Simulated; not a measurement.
**Hf3Ge2: one candidate of a structure search**

Aim: relax a trial structure of Hf3Ge2 and see where it ends.

Program: an electronic-structure code. Level of theory: DFT PBE, scalar-relativistic, plane waves, PAW. These are calculated values, not measurements.

### Step 1. The system as given

Symmetry: P4mm, No. 99, tetragonal system. Conventional cell: a = 4.397 Å, b = 4.397 Å, c = 6.044 Å, α = 90.00°, β = 90.00°, γ = 90.00°. Hf (site symmetry 2mm) is surrounded by 2 Hf at 2.36 Å and 1 Ge at 2.45 Å. Hf (site symmetry 4mm) has 4 Hf at 2.36 Å as nearest neighbours. Around Ge (site symmetry 2mm) lie 1 Hf at 2.45 Å.

Coordinates:

```cif
data_structure
_symmetry_space_group_name_H-M 'P 1'
_symmetry_Int_Tables_number 1
_cell_length_a 4.3967
_cell_length_b 4.3967
_cell_length_c 6.0444
_cell_angle_alpha 90.000
_cell_angle_beta 90.000
_cell_angle_gamma 90.000
_cell_volume 116.85
loop_
_atom_site_label
_atom_site_type_symbol
_atom_site_fract_x
_atom_site_fract_y
_atom_site_fract_z
_atom_site_occupancy
Hf1 Hf 0.50000 0.00000 0.05381 1
Hf2 Hf 0.00000 0.50000 0.05381 1
Hf3 Hf 0.50000 0.50000 0.19402 1
Ge1 Ge 0.50000 0.00000 0.64837 1
Ge2 Ge 0.00000 0.50000 0.64837 1
```

Recipe of the guess: random cell by space group and Wyckoff sites (P4mm, No. 99). The dimensions are guesses.

### Step 2. The guess as it stands, on a coarse mesh

Input file input.yaml:

```yaml
crystal:
  lattice:
    - [4.39673857, 0.0, 0.0]
    - [0.0, 4.39673857, 0.0]
    - [0.0, 0.0, 6.0443807]
  atoms:
    - { symbol: Hf, position: [0.5, 0.0, 0.05381399] }
    - { symbol: Hf, position: [0.0, 0.5, 0.05381399] }
    - { symbol: Hf, position: [0.5, 0.5, 0.19401618] }
    - { symbol: Ge, position: [0.5, 0.0, 0.64837467] }
    - { symbol: Ge, position: [0.0, 0.5, 0.64837467] }
basis:
  ecutwfc: 420
kpoints:
  mp_grid: { grid: [4, 4, 4] }
hamiltonian:
  xc: pbe
scf:
  occupations: { method: gaussian, width: 0.1 }
  lower_state_search: "off"
output:
  forces: true
  stress: true
  eigenvalues: true
```

The run is started by

```sh
$ dft run input.yaml --threads 1 --pin off --max-ram 2560MiB --backend cpu --events-out ev --progress --plain --runs-dir out
```

What it wrote (excerpt; [...] marks lines left out):

```text
Warning: RAYON_NUM_THREADS=1 ignored (pool sized by the plan → 1); use --threads N
[...]
Pseudopotentials: kind: paw
Pseudopotential: Hf, paw, valence charge 26, recommended cutoff 420 eV (normal), Hf.paw
Pseudopotential: Ge, paw, valence charge 14, recommended cutoff 420 eV (normal), Ge.paw
Functional definition: PBE
[...]
Crystal: 5 atoms, lattice volume = 116.846 Å³
Basis set: ecut = 420 eV, 2317 PW (Γ), exchange–correlation on 60×60×90 points (8 copies of the dense FFT grid, shifted against one another)
Bands: 64, of which v1, the nominal top of the filled ones, is band 53 counted from 1 (52 counted from 0)
Symmetry: 8 space group operations
Space group: P4mm (ITA 99), of the structure as read, at distance tolerance 4.9e-5 Å
[...]
SCF converged after 9 iterations
Free energy (F): -55745.340836 eV
[...]
E sigma→0 (E₀):  -55745.324733 eV
Entropy (-TS):   -0.032206 eV (-6.441 meV/atom)
Fermi energy:    14.071069 eV
[...]
--- Forces (eV/Å), atoms counted from 1 ---
  atom   1  Hf    -0.00000000     0.00000000    -0.74888734
  atom   2  Hf     0.00000000     0.00000000    -0.74888734
  atom   3  Hf     0.00000000     0.00000000     7.47194429
  atom   4  Ge    -0.00000000     0.00000000    -2.98714825
  atom   5  Ge     0.00000000     0.00000000    -2.98714825
[...]
--- Stress (GPa, compression-positive) ---
       20.927411       0.000000       0.000000
        0.000000      20.927411       0.000000
        0.000000       0.000000      11.280002
  P = ⅓ Tr σ = 17.7116 GPa (177.116 kbar)
--- Band table (eV; the first three rows and the last of 18) ---
[...]
```

Wall time 18 s (1 thread of AMD EPYC 7R43 (Zen 3), shared host); peak memory 0.45 GiB.

Read-out: pressure 17.7 GPa, largest force 7.47 eV/Å, gap on this mesh none (metal). A guess like this is first relaxed loosely on the coarse mesh.

(Continued in part 2 of 4.)
